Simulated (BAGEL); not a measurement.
**CH2FNSi (SMILES FC1=N[SiH2]1): a chain of runs**

Aim: the energy (HF/cc-pVDZ), then the energy (NEVPT2(2,2)/cc-pVDZ), then the energy (CASPT2(2,2)/cc-pVDZ) of CH2FNSi. 

The results are computed with BAGEL 1.2.2.

2 further runs of the same task are left out: 2 set aside as unsound or not needed.

### 1 The system as given

The species is CH2FNSi (6 atoms), meant as a singlet with charge 0. As SMILES, `FC1=N[SiH2]1`. The F1–C2 distance was set to 2.101 Å, away from the relaxed value. At this shape a bond of the SMILES string is far longer than usual.

Bond lengths: C2–N3 1.261 Å, C2–Si4 1.766 Å, N3–Si4 1.801 Å, Si4–H5 1.477 Å, Si4–H6 1.477 Å. Angles: C2–N3–Si4 67.8°, N3–C2–Si4 70.8°, C2–Si4–N3 41.4°, C2–Si4–H5 122.2°, C2–Si4–H6 122.2°, N3–Si4–H5 118.8°, N3–Si4–H6 118.8°, H5–Si4–H6 113.7°. A long bond or contact: F1–C2 2.101 Å.

### 2 A single-point energy at HF/cc-pVDZ (density fitting with svp-jkfit) (run 1)

File input.json:

```json
{ "bagel" : [

{
  "title" : "molecule",
  "basis" : "cc-pvdz.json",
  "df_basis" : "svp-jkfit",
  "angstrom" : false,
  "geometry" : [
    { "atom" : "F", "xyz" : [     3.72111262,    -3.93821381,     2.19628128 ] },
    { "atom" : "C", "xyz" : [     0.96942950,    -1.54088268,     0.63041264 ] },
    { "atom" : "N", "xyz" : [    -1.17937807,    -2.09929675,    -0.23527090 ] },
    { "atom" : "Si", "xyz" : [    -0.53743811,     1.23701472,    -0.44200694 ] },
    { "atom" : "H", "xyz" : [     0.00321253,     2.34968546,    -2.94324844 ] },
    { "atom" : "H", "xyz" : [    -1.86572660,     2.97197228,     1.29370650 ] }
  ]
},

{
  "title" : "hf",
  "charge" : 0
},

{
  "title" : "print",
  "file" : "orbitals.molden",
  "orbitals" : true
}

]}
```

The basis set cc-pVDZ is read from a file made from the Basis Set Exchange's data (not shown).

Run with:

```bash
BAGEL_NUM_THREADS=1 BAGEL input.json > input.out
```

The program printed:

```text
* using 1 threads per process

  ===============================================================
  ===============================================================

  *** Geometry ***

  { "atom" : "F", "xyz" : [      3.721113,     -3.938214,      2.196281 ] },
  { "atom" : "C", "xyz" : [      0.969430,     -1.540883,      0.630413 ] },
  { "atom" : "N", "xyz" : [     -1.179378,     -2.099297,     -0.235271 ] },
  { "atom" : "Si", "xyz" : [     -0.537438,      1.237015,     -0.442007 ] },
  { "atom" : "H", "xyz" : [      0.003213,      2.349685,     -2.943248 ] },
  { "atom" : "H", "xyz" : [     -1.865727,      2.971972,      1.293707 ] },

  Number of auxiliary basis functions:      393

  Since a DF basis is specified, we compute 2- and 3-index integrals:
    o Being stored without compression. Storage requirement is 0.015 GB

  Number of basis functions:       70
  Number of electrons      :       38

    * METHOD: MOLECULE                             0.15

  *** RHF ***

  === Nuclear Repulsion ===
   130.7126963875

      * DIIS with orbital gradients will be used.

  === RHF iteration (cc-pvdz.json) ===
      0       -481.36111867          0.01883525           0.04
      1       -481.35361831          0.02287391           0.04
      2       -481.64218440          0.00317134           0.04
      3       -481.64768434          0.00215027           0.04
      4       -481.65056595          0.00064628           0.04
      5       -481.65118894          0.00039614           0.04
      6       -481.65143318          0.00018040           0.04
      7       -481.65149612          0.00004652           0.04
      8       -481.65149814          0.00002809           0.04
      9       -481.65149859          0.00001304           0.04
     10       -481.65149874          0.00000609           0.04
     11       -481.65149878          0.00000222           0.04
     12       -481.65149878          0.00000109           0.04
     13       -481.65149878          0.00000042           0.04
     14       -481.65149878          0.00000020           0.04
     15       -481.65149878          0.00000013           0.04
     16       -481.65149878          0.00000006           0.04
     17       -481.65149878          0.00000003           0.04
     18       -481.65149878          0.00000002           0.04
     19       -481.65149878          0.00000001           0.04
    * SCF iteration converged.

    * Permanent dipole moment:
           (    1.623953,    -2.699108,     1.112619) a.u.

    * METHOD: HF                                   0.85

    * METHOD: PRINT                                0.01

  ===============================================================
```

Run time: 1.1 s. Hardware: 1 thread of Arm Neoverse V1, shared host; peak memory 0.14 GiB.

### 3 The energy at NEVPT2(2,2)/cc-pVDZ (density fitting with svp-jkfit) (run 2)

File calc.json:

```json
{ "bagel" : [

{
  "title" : "molecule",
  "basis" : "cc-pvdz.json",
  "df_basis" : "svp-jkfit",
  "angstrom" : "false",
  "geometry" : [
    { "atom" : "F", "xyz" : [  3.72111262, -3.93821381,  2.19628128 ] },
    { "atom" : "C", "xyz" : [  0.96942950, -1.54088268,  0.63041264 ] },
    { "atom" : "N", "xyz" : [ -1.17937807, -2.09929675, -0.23527090 ] },
    { "atom" : "Si", "xyz" : [ -0.53743811,  1.23701472, -0.44200694 ] },
    { "atom" : "H", "xyz" : [  0.00321253,  2.34968546, -2.94324844 ] },
    { "atom" : "H", "xyz" : [ -1.86572660,  2.97197228,  1.29370650 ] }
  ]
},
{ "title" : "hf" },
{ "title" : "casscf", "nstate" : 1, "nact" : 2, "nclosed" : 18, "active" : [19, 20], "maxiter" : 200, "natocc" : "true" },
{ "title" : "nevpt2", "nstate" : 1, "nact" : 2, "nclosed" : 18, "active" : [19, 20], "maxiter" : 200, "natocc" : "true", "ncore" : 8 },
{ "title" : "print", "file" : "orbitals.molden", "orbitals" : "true" }

]}
```

The basis set cc-pVDZ is read from a file made from the Basis Set Exchange's data (not shown).

Run with:

```bash
BAGEL_NUM_THREADS=1 BAGEL calc.json > calc.out
```

The program printed:

```text
* using 1 threads per process

  ===============================================================
  ===============================================================

  *** Geometry ***

  { "atom" : "F", "xyz" : [      3.721113,     -3.938214,      2.196281 ] },
  { "atom" : "C", "xyz" : [      0.969430,     -1.540883,      0.630413 ] },
  { "atom" : "N", "xyz" : [     -1.179378,     -2.099297,     -0.235271 ] },
  { "atom" : "Si", "xyz" : [     -0.537438,      1.237015,     -0.442007 ] },
  { "atom" : "H", "xyz" : [      0.003213,      2.349685,     -2.943248 ] },
  { "atom" : "H", "xyz" : [     -1.865727,      2.971972,      1.293707 ] },

  Number of auxiliary basis functions:      393

  Since a DF basis is specified, we compute 2- and 3-index integrals:
    o Being stored without compression. Storage requirement is 0.015 GB

  Number of basis functions:       70
  Number of electrons      :       38

    * METHOD: MOLECULE                             0.15

  *** RHF ***

  === Nuclear Repulsion ===
   130.7126963875

      * DIIS with orbital gradients will be used.

  === RHF iteration (cc-pvdz.json) ===
      0       -481.36111867          0.01883525           0.04
      1       -481.35361831          0.02287391           0.04
      2       -481.64218440          0.00317134           0.04
      3       -481.64768434          0.00215027           0.04
      4       -481.65056595          0.00064628           0.04
      5       -481.65118894          0.00039614           0.04
      6       -481.65143318          0.00018040           0.04
      7       -481.65149612          0.00004652           0.04
      8       -481.65149814          0.00002809           0.04
      9       -481.65149859          0.00001304           0.04
     10       -481.65149874          0.00000609           0.04
     11       -481.65149878          0.00000222           0.04
     12       -481.65149878          0.00000109           0.04
     13       -481.65149878          0.00000042           0.04
     14       -481.65149878          0.00000020           0.04
     15       -481.65149878          0.00000013           0.04
     16       -481.65149878          0.00000006           0.04
     17       -481.65149878          0.00000003           0.04
     18       -481.65149878          0.00000002           0.04
     19       -481.65149878          0.00000001           0.04
    * SCF iteration converged.

    * Permanent dipole moment:
           (    1.623953,    -2.699108,     1.112619) a.u.

    * METHOD: HF                                   0.88

  ---------------------------
      CASSCF calculation
  ---------------------------

    ==== Active orbitals : =====
         Orbital 19
         Orbital 20
    ============================

    * nstate   :      1
    * nclosed  :     18
    * nact     :      2
    * nvirt    :     50
  === CASSCF iteration (cc-pvdz.json) ===

    * Using the second-order algorithm

      0  0      -481.66332486     4.84e-03      0.01

      1  0      -481.69108760     7.43e-03      0.21

      2  0      -481.70755500     3.42e-03      0.25

      3  0      -481.71063568     2.59e-03      0.25

      4  0      -481.71163878     1.48e-03      0.25

      5  0      -481.71193206     7.77e-04      0.27

      6  0      -481.71201028     3.94e-04      0.27

      7  0      -481.71203011     1.96e-04      0.27

      8  0      -481.71203501     9.69e-05      0.27

      9  0      -481.71203620     4.77e-05      0.26

     10  0      -481.71203649     2.34e-05      0.26

     11  0      -481.71203656     1.15e-05      0.28

     12  0      -481.71203658     5.65e-06      0.27

     13  0      -481.71203658     2.77e-06      0.27

     14  0      -481.71203658     1.36e-06      0.26

     15  0      -481.71203658     6.67e-07      0.25

     16  0      -481.71203658     3.27e-07      0.23

     17  0      -481.71203658     1.60e-07      0.23

     18  0      -481.71203658     7.87e-08      0.21

     19  0      -481.71203658     3.86e-08      0.20

     20  0      -481.71203658     1.89e-08      0.18

     21  0      -481.71203658     9.29e-09      0.18

    * Second-order optimization converged. *

     guess   0:   closed 1.                   open ..

  === FCI iteration ===

      0  0      -481.63322249     1.12e-01      0.00
      1  0      -481.69939111     3.57e-02      0.00
      2  0 *    -481.71203658     5.04e-16      0.00

     * ci vector, state   0, <S^2> = 0.0000
       2.     0.9391661818
       .2    -0.3434630737

    * METHOD: CASSCF                               5.22

    * freezing 8 orbitals

  === DF-NEVPT2 calculation ===

    * 3-index integral transformation done
    * assembly done

      NEVPT2 correlation energy:   -0.5325928359      0.10

          (+0)     -0.3896644772
          (+0)'    -0.0374394546
          (+1)     -0.0374843494
          (+1)'    -0.0000000000
          (+2)     -0.0017413688
          (-1)     -0.0640705665
          (-1)'     0.0000000000
          (-2)     -0.0021926193

      NEVPT2 total energy:       -482.2446294195

    * METHOD: NEVPT2                               0.18

    * METHOD: PRINT                                0.01

  ===============================================================
```

It took 6.6 s on 1 thread of Arm Neoverse V1, shared host; peak memory 0.14 GiB.

### 4 A single-point energy at CASPT2(2,2)/cc-pVDZ (density fitting with svp-jkfit) (run 3)

File calc.json:

```json
{ "bagel" : [

{
  "title" : "molecule",
  "basis" : "cc-pvdz.json",
  "df_basis" : "svp-jkfit",
  "geometry" : [
    { "atom" : "F", "xyz" : [  3.72111262, -3.93821381,  2.19628128 ] },
    { "atom" : "C", "xyz" : [  0.96942950, -1.54088268,  0.63041264 ] },
    { "atom" : "N", "xyz" : [ -1.17937807, -2.09929675, -0.23527090 ] },
    { "atom" : "Si", "xyz" : [ -0.53743811,  1.23701472, -0.44200694 ] },
    { "atom" : "H", "xyz" : [  0.00321253,  2.34968546, -2.94324844 ] },
    { "atom" : "H", "xyz" : [ -1.86572660,  2.97197228,  1.29370650 ] }
  ]
},
{
  "title" : "hf"
},
{
  "title" : "casscf",
  "nstate" : 1,
  "nact" : 2,
  "nclosed" : 18,
  "active" : [19, 20],
  "maxiter" : 200,
  "natocc" : "true"
},
{
  "title" : "print",
  "file" : "orbitals.molden",
  "orbitals" : "true"
},
{
  "title" : "smith",
  "method" : "caspt2",
  "ms" : "true",
  "xms" : "true",
  "sssr" : "true",
  "shift" : 0.2,
  "shift_imag" : "true",
  "ncore" : 8
}

]}
```

The basis set cc-pVDZ is read from a file made from the Basis Set Exchange's data (not shown).

Run with:

```bash
BAGEL_NUM_THREADS=1 BAGEL calc.json > calc.out
```

The program printed:

```text
* using 1 threads per process

  ===============================================================
  ===============================================================

  *** Geometry ***

  { "atom" : "F", "xyz" : [      3.721113,     -3.938214,      2.196281 ] },
  { "atom" : "C", "xyz" : [      0.969430,     -1.540883,      0.630413 ] },
  { "atom" : "N", "xyz" : [     -1.179378,     -2.099297,     -0.235271 ] },
  { "atom" : "Si", "xyz" : [     -0.537438,      1.237015,     -0.442007 ] },
  { "atom" : "H", "xyz" : [      0.003213,      2.349685,     -2.943248 ] },
  { "atom" : "H", "xyz" : [     -1.865727,      2.971972,      1.293707 ] },

  Number of auxiliary basis functions:      393

  Since a DF basis is specified, we compute 2- and 3-index integrals:
    o Being stored without compression. Storage requirement is 0.015 GB

  Number of basis functions:       70
  Number of electrons      :       38

    * METHOD: MOLECULE                             0.14

  *** RHF ***

  === Nuclear Repulsion ===
   130.7126963875

      * DIIS with orbital gradients will be used.

  === RHF iteration (cc-pvdz.json) ===
      0       -481.36111867          0.01883525           0.04
      1       -481.35361831          0.02287391           0.04
      2       -481.64218440          0.00317134           0.04
      3       -481.64768434          0.00215027           0.04
      4       -481.65056595          0.00064628           0.04
      5       -481.65118894          0.00039614           0.04
      6       -481.65143318          0.00018040           0.04
      7       -481.65149612          0.00004652           0.04
      8       -481.65149814          0.00002809           0.04
      9       -481.65149859          0.00001304           0.04
     10       -481.65149874          0.00000609           0.04
     11       -481.65149878          0.00000222           0.04
     12       -481.65149878          0.00000109           0.04
     13       -481.65149878          0.00000042           0.04
     14       -481.65149878          0.00000020           0.03
     15       -481.65149878          0.00000013           0.04
     16       -481.65149878          0.00000006           0.03
     17       -481.65149878          0.00000003           0.04
     18       -481.65149878          0.00000002           0.03
     19       -481.65149878          0.00000001           0.03
    * SCF iteration converged.

    * Permanent dipole moment:
           (    1.623953,    -2.699108,     1.112619) a.u.

    * METHOD: HF                                   0.84

  ---------------------------
      CASSCF calculation
  ---------------------------

    ==== Active orbitals : =====
         Orbital 19
         Orbital 20
    ============================

    * nstate   :      1
    * nclosed  :     18
    * nact     :      2
    * nvirt    :     50
  === CASSCF iteration (cc-pvdz.json) ===

    * Using the second-order algorithm

      0  0      -481.66332486     4.84e-03      0.01

      1  0      -481.69108760     7.43e-03      0.21

      2  0      -481.70755500     3.42e-03      0.25

      3  0      -481.71063568     2.59e-03      0.24

      4  0      -481.71163878     1.48e-03      0.25

      5  0      -481.71193206     7.77e-04      0.27

      6  0      -481.71201028     3.94e-04      0.27

      7  0      -481.71203011     1.96e-04      0.27

      8  0      -481.71203501     9.69e-05      0.26

      9  0      -481.71203620     4.77e-05      0.27

     10  0      -481.71203649     2.34e-05      0.26

     11  0      -481.71203656     1.15e-05      0.27

     12  0      -481.71203658     5.65e-06      0.26

     13  0      -481.71203658     2.77e-06      0.27

     14  0      -481.71203658     1.36e-06      0.25

     15  0      -481.71203658     6.67e-07      0.24

     16  0      -481.71203658     3.27e-07      0.22

     17  0      -481.71203658     1.60e-07      0.22

     18  0      -481.71203658     7.87e-08      0.20

     19  0      -481.71203658     3.86e-08      0.19

     20  0      -481.71203658     1.89e-08      0.17

     21  0      -481.71203658     9.29e-09      0.17

    * Second-order optimization converged. *

     guess   0:   closed 1.                   open ..

  === FCI iteration ===

      0  0      -481.63322249     1.12e-01      0.00
      1  0      -481.69939111     3.57e-02      0.00
      2  0 *    -481.71203658     5.04e-16      0.00

     * ci vector, state   0, <S^2> = 0.0000
       2.     0.9391661818
       .2    -0.3434630737

    * METHOD: CASSCF                               5.12

    * METHOD: PRINT                                0.01

  === SMITH program ===

    * freezing 8 orbitals

    * Approximate memory requirement for SMITH calulation per MPI process:
      o Storage requirement for T-amplitude, lambda, and residual is 0.01 GB
      o Storage requirement for MO integrals is 0.00 GB
    * Calculating and saving rdm4f

    * Zeroth order energy : state  0       -0.7386609722

    * CASPT2 iteration is performed using orthogonal basis

      -------------------------------------------  CASPT2 iteration  ---------------------------------------------------
       #      aibj      arbs      arbi      airj      risj      airs      arst      rist         Etot      error   time
      ------------------------------------------------------------------------------------------------------------------

       0  -0.38833  -0.00253  -0.06568  -0.04027  -0.00272  -0.03602  -0.00000  -0.00000   -0.5355468  0.0020888   0.05
       1  -0.38859  -0.00255  -0.06591  -0.04079  -0.00292  -0.03651  -0.00000  -0.00001   -0.5372756  0.0004008   0.04
       2  -0.38859  -0.00255  -0.06591  -0.04083  -0.00293  -0.03653  -0.00000  -0.00001   -0.5373534  0.0001108   0.04
       3  -0.38859  -0.00256  -0.06591  -0.04081  -0.00295  -0.03654  -0.00000  -0.00000   -0.5373587  0.0000260   0.04
       4  -0.38860  -0.00256  -0.06591  -0.04081  -0.00295  -0.03654   0.00000  -0.00000   -0.5373590  0.0000047   0.04
       5  -0.38860  -0.00256  -0.06591  -0.04081  -0.00295  -0.03654  -0.00000  -0.00000   -0.5373591  0.0000009   0.04

      ------------------------------------------------------------------------------------------------------------------

    * CASPT2 energy : state  0     -482.2528783335
        w/o shift correction       -482.2493956386
        reference weight              0.8410560790

    * METHOD: SMITH                                0.37

  ===============================================================
```

Run time: 6.9 s. Hardware: 1 thread of Arm Neoverse V1, shared host; peak memory 0.14 GiB.

### 5 Outcome

| quantity | value |
| --- | --- |
| run 1, HF/cc-pVDZ: total energy | -481.65150 Eh |
| run 1, HF/cc-pVDZ: dipole moment | 8.49 D |
| run 1, HF/cc-pVDZ: HOMO energy | -10.76 eV |
| run 1, HF/cc-pVDZ: LUMO energy | -0.47 eV |
| run 1, HF/cc-pVDZ: HOMO–LUMO gap | 10.29 eV |
| run 2, NEVPT2(2,2)/cc-pVDZ: total energy | -482.24463 Eh |
| run 3, CASPT2(2,2)/cc-pVDZ: total energy | -482.25288 Eh |

In words: One bond (run 1, HF/cc-pVDZ) is far stretched, which a spin-restricted single reference describes badly; a broken-symmetry solution may lie lower.
